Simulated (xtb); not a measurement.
# CH5F2Si2 (SMILES F[SiH](F)C[SiH2]) at GFN2-xTB

Aim: a geometry optimisation of CH5F2Si2. 

The results are computed with xtb 6.7.1 later snapshot.

## (1) The molecule

CH5F2Si2 has 10 atoms, charge 0, and is taken as a doublet. SMILES: `F[SiH](F)C[SiH2]`. All atoms were displaced at random from a relaxed shape. The run starts from this shape.

Bond lengths: F1–Si2 1.665 Å, Si2–F3 1.493 Å, Si2–C4 1.917 Å, C4–Si5 1.864 Å, Si2–H6 1.574 Å, C4–H7 1.128 Å, C4–H8 1.059 Å, Si5–H9 1.426 Å, Si5–H10 1.500 Å. Some angles: F1–Si2–F3 105.8°, F1–Si2–C4 109.8°, F3–Si2–C4 109.3°, Si2–C4–Si5 113.0°, F1–Si2–H6 101.8°, F3–Si2–H6 115.1°, C4–Si2–H6 114.4°, Si2–C4–H7 108.0°, Si2–C4–H8 109.8°, Si5–C4–H7 116.9°.

## (2) A structure relaxation at GFN2-xTB

Input file xtb.inp:

```
$opt
   hessian=lindh-d2
$end
```

Input file mol.xyz:

```xyz
10
CH5F2Si2
F     -2.588360     0.178910     0.984870
Si    -1.247520     0.678960     0.133280
F     -0.855490     1.991130     0.726790
C      0.180190    -0.577390     0.371860
Si     1.763520    -0.046970    -0.456070
H     -1.809060     0.752630    -1.335070
H      0.239720    -0.834580     1.468430
H     -0.114850    -1.528550     0.012320
H      1.581700     0.217760    -1.845410
H      2.864160    -0.988610    -0.067270
```

Launch:

```console
$ xtb --opt normal --gfn2 --input xtb.inp --uhf 1 -- mol.xyz | tee mol.out
```

The program printed:

```text
* xtb version 6.7.1
   ID    Z sym.   atoms
    1    9 F      1, 3
    2   14 Si     2, 5
    3    6 C      4
    4    1 H      6-10

           -------------------------------------------------
          |                Calculation Setup                |
           -------------------------------------------------

          program call               : xtb --opt normal --gfn2 --input xtb.inp --uhf 1 -- mol.xyz
          coordinate file            : mol.xyz
          omp threads                :                     1

           -------------------------------------------------
          |                 G F N 2 - x T B                 |
           -------------------------------------------------

      * Hamiltonian:
        H0-scaling (s, p, d)           1.850000    2.230000    2.230000
        zeta-weighting                 0.500000
      * Dispersion:
        s8                             2.700000
        a1                             0.520000
        a2                             5.000000
        s9                             5.000000
      * Repulsion:
        kExp                           1.500000    1.000000
        rExp                           1.000000
      * Coulomb:
        alpha                          2.000000
        third order                    shell-resolved
        anisotropic                    true
        a3                             3.000000
        a5                             4.000000
        cn-shift                       1.200000
        cn-exp                         4.000000
        max-rad                        5.000000

          ...................................................
          :                      SETUP                      :
          :.................................................:
          :  # basis functions                  37          :
          :  # atomic orbitals                  35          :
          :  # shells                           17          :
          :  # electrons                        31          :
          :  max. iterations                   250          :
          :  Hamiltonian                  GFN2-xTB          :
          :  restarted?                      false          :
          :  GBSA solvation                  false          :
          :  PC potential                    false          :
          :  electronic temp.          300.0000000     K    :
          :  accuracy                    1.0000000          :
          :  -> integral cutoff          0.2500000E+02      :
          :  -> integral neglect         0.1000000E-07      :
          :  -> SCF convergence          0.1000000E-05 Eh   :
          :  -> wf. convergence          0.1000000E-03 e    :
          :  Broyden damping             0.4000000          :
          :  net charge                          0          :
          :  unpaired electrons                  1          :
          ...................................................

 iter      E             dE          RMSdq      gap      omega  full diag
   1    -17.6869163 -0.176869E+02  0.642E+00    2.86       0.0  T
   2    -17.7628094 -0.758931E-01  0.339E+00    2.73       1.0  T
   3    -17.7669381 -0.412879E-02  0.244E+00    2.80       1.0  T
[... 9 lines of this table left out ...]
  13    -17.7737258 -0.965628E-11  0.114E-04    2.77     276.6  T

   *** convergence criteria satisfied after 13 iterations ***

         #    Occupation            Energy/Eh            Energy/eV
      -------------------------------------------------------------
         1        2.0000           -0.9011532             -24.5216
       ...           ...                  ...                  ...
        10        2.0000           -0.4967934             -13.5184
        11        2.0000           -0.4801815             -13.0664
        12        2.0000           -0.4680906             -12.7374
[... 8 lines of this table left out ...]
        21                         -0.1357022              -3.6926
       ...                                ...                  ...
        35                          1.2199507              33.1965
      -------------------------------------------------------------
                  HL-Gap            0.1019660 Eh            2.7746 eV
             Fermi-level           -0.2872183 Eh           -7.8156 eV

 SCC (total)                   0 d,  0 h,  0 min,  0.010 sec
 SCC setup                      ...        0 min,  0.000 sec (  0.912%)
 Dispersion                     ...        0 min,  0.000 sec (  0.434%)
 classical contributions        ...        0 min,  0.000 sec (  0.101%)
 integral evaluation            ...        0 min,  0.001 sec ( 12.331%)
 iterations                     ...        0 min,  0.006 sec ( 59.701%)
 molecular gradient             ...        0 min,  0.002 sec ( 25.098%)
 printout                       ...        0 min,  0.000 sec (  1.278%)

[... 3 lines left out ...]
         :: total energy             -17.651302669059 Eh    ::
[... 32 lines left out ...]
          :   energy convergence         0.5000000E-05 Eh   :
          :   grad. convergence          0.1000000E-02 Eh/α :
[... 26 lines left out ...]
 * total energy  :   -17.6513027 Eh     change       -0.2445688E-10 Eh
[... 16 lines left out ...]
 * total energy  :   -17.6680639 Eh     change       -0.1676126E-01 Eh
[... 16 lines left out ...]
 * total energy  :   -17.6719205 Eh     change       -0.3856520E-02 Eh
[... 16 lines left out ...]
 * total energy  :   -17.6726805 Eh     change       -0.7600853E-03 Eh
[... 16 lines left out ...]
 * total energy  :   -17.6727845 Eh     change       -0.1039850E-03 Eh
[... 18 lines left out ...]
 * total energy  :   -17.6728113 Eh     change       -0.2682118E-04 Eh
[... 17 lines left out ...]
 * total energy  :   -17.6728189 Eh     change       -0.7572250E-05 Eh
[... 17 lines left out ...]
 * total energy  :   -17.6728224 Eh     change       -0.3490268E-05 Eh
[... 4 lines left out ...]
   *** GEOMETRY OPTIMIZATION CONVERGED AFTER 8 ITERATIONS ***
[... 2 lines left out ...]
 total energy gain   :        -0.0215197 Eh      -13.5038 kcal/mol
[... 15 lines left out ...]
 final structure:
[... 33 lines left out ...]
          |                Final Singlepoint                |
[... 18 lines left out ...]
          :  -> SCF convergence          0.1000000E-05 Eh   :
          :  -> wf. convergence          0.1000000E-03 e    :
[... 10 lines left out ...]
   *** convergence criteria satisfied after 3 iterations ***
[... 16 lines left out ...]
 SCC (total)                   0 d,  0 h,  0 min,  0.006 sec
 SCC setup                      ...        0 min,  0.000 sec (  1.257%)
 Dispersion                     ...        0 min,  0.000 sec (  0.525%)
 classical contributions        ...        0 min,  0.000 sec (  0.176%)
 integral evaluation            ...        0 min,  0.001 sec ( 20.678%)
 iterations                     ...        0 min,  0.002 sec ( 30.610%)
 molecular gradient             ...        0 min,  0.002 sec ( 43.709%)
 printout                       ...        0 min,  0.000 sec (  2.763%)

         :::::::::::::::::::::::::::::::::::::::::::::::::::::
         ::                     SUMMARY                     ::
         :::::::::::::::::::::::::::::::::::::::::::::::::::::
         :: total energy             -17.672822405172 Eh    ::
         :: gradient norm              0.000645883808 Eh/a0 ::
         :: HOMO-LUMO gap              2.770113733758 eV    ::
         ::.................................................::
         :: SCC energy               -17.785635724748 Eh    ::
         :: -> isotropic ES            0.046680297934 Eh    ::
         :: -> anisotropic ES         -0.000040638797 Eh    ::
         :: -> anisotropic XC          0.001806326333 Eh    ::
         :: -> dispersion             -0.006581400216 Eh    ::
         :: repulsion energy           0.112813319576 Eh    ::
         :: add. restraining           0.000000000000 Eh    ::
         :: total charge               0.000000000000 e     ::
         :::::::::::::::::::::::::::::::::::::::::::::::::::::

           -------------------------------------------------
          |                Property Printout                |
           -------------------------------------------------

    * Orbital Energies and Occupations

         #    Occupation            Energy/Eh            Energy/eV
      -------------------------------------------------------------
         1        2.0000           -0.8831002             -24.0304
       ...           ...                  ...                  ...
         4        2.0000           -0.6493324             -17.6692
         5        2.0000           -0.5571639             -15.1612
         6        2.0000           -0.5281306             -14.3712
[... 20 lines of this table left out ...]
        27                          0.1883456               5.1251
       ...                                ...                  ...
        35                          1.0199040              27.7530
      -------------------------------------------------------------
                  HL-Gap            0.1017998 Eh            2.7701 eV
             Fermi-level           -0.2915213 Eh           -7.9327 eV

     #   Z          covCN         q      C6AA      α(0)
     1   9          0.705    -0.269    11.982     4.087
     2  14          3.276     0.618   120.715    22.495
     3   9          0.705    -0.273    12.025     4.095
[... 6 lines of this table left out ...]
    10   1          0.919    -0.081     4.929     3.472

 Mol. C6AA /au·bohr⁶  :       2056.840864
 Mol. C8AA /au·bohr⁸  :      85305.613138
 Mol. α(0) /au        :         83.003073

Wiberg/Mayer (AO) data.
largest (>0.10) Wiberg bond orders for each atom

 ---------------------------------------------------------------------------
     #   Z sym  total        # sym  WBO       # sym  WBO       # sym  WBO
 ---------------------------------------------------------------------------
     1   9      1.189 --     2      1.080
     2  14      4.034 --     3      1.080     1      1.080     4      0.937
                             6      0.882
     3   9      1.184 --     2      1.080
     4   6      3.970 --     8      0.979     7      0.969     2      0.937
                             5      0.884
     5  14      2.699 --     9      0.891    10      0.887     4      0.884
     6   1      0.996 --     2      0.882
     7   1      0.998 --     4      0.969
     8   1      1.000 --     4      0.979
     9   1      0.992 --     5      0.891
    10   1      0.992 --     5      0.887
 ---------------------------------------------------------------------------

Topologies differ in total number of bonds
Writing topology from bond orders to xtbtopo.mol

molecular dipole:
                 x           y           z       tot (Debye)
 q only:        0.827      -0.293      -0.605
   full:        0.553      -0.678      -0.636       2.749
molecular quadrupole (traceless):
                xx          xy          yy          xz          yz          zz
 q only:       -0.413       2.261      -0.792       3.703      -1.590       1.205
  q+dip:       -3.339       0.512      -0.395       5.224      -2.427       3.734
   full:       -2.682       0.967      -0.190       4.333      -2.217       2.872

           -------------------------------------------------
          |                Geometry Summary                 |
           -------------------------------------------------

      molecular mass/u    :      111.2182434
   center of mass at/Å    :       -0.4274971       0.4294925       0.2343853
  moments of inertia/u·Å² :        0.7834139E+02   0.3170401E+03   0.3662030E+03
rotational constants/cm⁻¹ :        0.2151817E+00   0.5317193E-01   0.4603357E-01

 * 9 selected distances

     #   Z          #   Z                                           value/Å
     1   9          2  14                                         1.6037749
     2  14          3   9                                         1.6019544
     2  14          4   6                                         1.8792419
     4   6          5  14                                         1.9056344 (max)
     2  14          6   1                                         1.4429927
     4   6          7   1                                         1.0917165 (min)
     4   6          8   1                                         1.0918111
     5  14          9   1                                         1.4594145
     5  14         10   1                                         1.4606519

 * 4 distinct bonds (by element types)

   Z      Z             #   av. dist./Å        max./Å        min./Å
   1 H    6 C           2     1.0917638     1.0918111     1.0917165
   1 H   14 Si          3     1.4543530     1.4606519     1.4429927
   6 C   14 Si          2     1.8924382     1.9056344     1.8792419
   9 F   14 Si          2     1.6028646     1.6037749     1.6019544

optimized geometry written to: xtbopt.xyz

           -------------------------------------------------
          | TOTAL ENERGY              -17.672822405172 Eh   |
          | GRADIENT NORM               0.000645883808 Eh/α |
          | HOMO-LUMO GAP               2.770113733758 eV   |
           -------------------------------------------------

------------------------------------------------------------------------
------------------------------------------------------------------------
 total:
 * wall-time:     0 d,  0 h,  0 min,  0.085 sec
 *  cpu-time:     0 d,  0 h,  0 min,  0.085 sec
 * ratio c/w:     0.999 speedup
 SCF:
 * wall-time:     0 d,  0 h,  0 min,  0.010 sec
 *  cpu-time:     0 d,  0 h,  0 min,  0.010 sec
 * ratio c/w:     0.999 speedup
 ANC optimizer:
 * wall-time:     0 d,  0 h,  0 min,  0.065 sec
 *  cpu-time:     0 d,  0 h,  0 min,  0.064 sec
 * ratio c/w:     0.999 speedup
```

Standard error:

```text
normal termination of xtb
```

It took 0.099 s on 1 thread of Arm Neoverse N1, shared host.

Steps, from the record of the run:

```
step  energy from the first frame kept (eV)
   0                                 0.0000
   1                                -0.4561
   2                                -0.5610
   3                                -0.5817
   4                                -0.5846
   5                                -0.5853
   6                                -0.5855
   7                                -0.5856
```

After the run. Bond lengths: F1–Si2 1.604 Å, Si2–F3 1.602 Å, Si2–C4 1.879 Å, C4–Si5 1.906 Å, Si2–H6 1.443 Å, C4–H7 1.092 Å, C4–H8 1.092 Å, Si5–H9 1.459 Å, Si5–H10 1.461 Å. Some angles: F1–Si2–F3 102.0°, F1–Si2–C4 111.3°, F3–Si2–C4 108.9°, Si2–C4–Si5 113.6°, F1–Si2–H6 106.7°, F3–Si2–H6 107.6°, C4–Si2–H6 118.9°, Si2–C4–H7 109.1°, Si2–C4–H8 109.8°, Si5–C4–H7 109.0°.

## (3) Results

Level: GFN2-xTB.

| quantity | value |
| --- | --- |
| total energy at the end | -17.67282 Eh |
| dipole moment | 2.75 D |
| HOMO energy (partly filled) | -7.77 eV |
| LUMO energy | -5.00 eV |
| dispersion energy | -17.28 kJ/mol |
| mean polarisability (D4 model) | 83.0 bohr³ |

In words: At the final geometry: Bond lengths: F1–Si2 1.604 Å, Si2–F3 1.602 Å, Si2–C4 1.879 Å, C4–Si5 1.906 Å, Si2–H6 1.443 Å, C4–H7 1.092 Å, C4–H8 1.092 Å, Si5–H9 1.459 Å, Si5–H10 1.461 Å. Some angles: F1–Si2–F3 102.0°, F1–Si2–C4 111.3°, F3–Si2–C4 108.9°, Si2–C4–Si5 113.6°, F1–Si2–H6 106.7°, F3–Si2–H6 107.6°, C4–Si2–H6 118.9°, Si2–C4–H7 109.1°, Si2–C4–H8 109.8°, Si5–C4–H7 109.0°. The optimisation took 8 steps and changed the energy by -0.586 eV. Mulliken charges run from -0.27 on F3 to +0.62 on Si2.
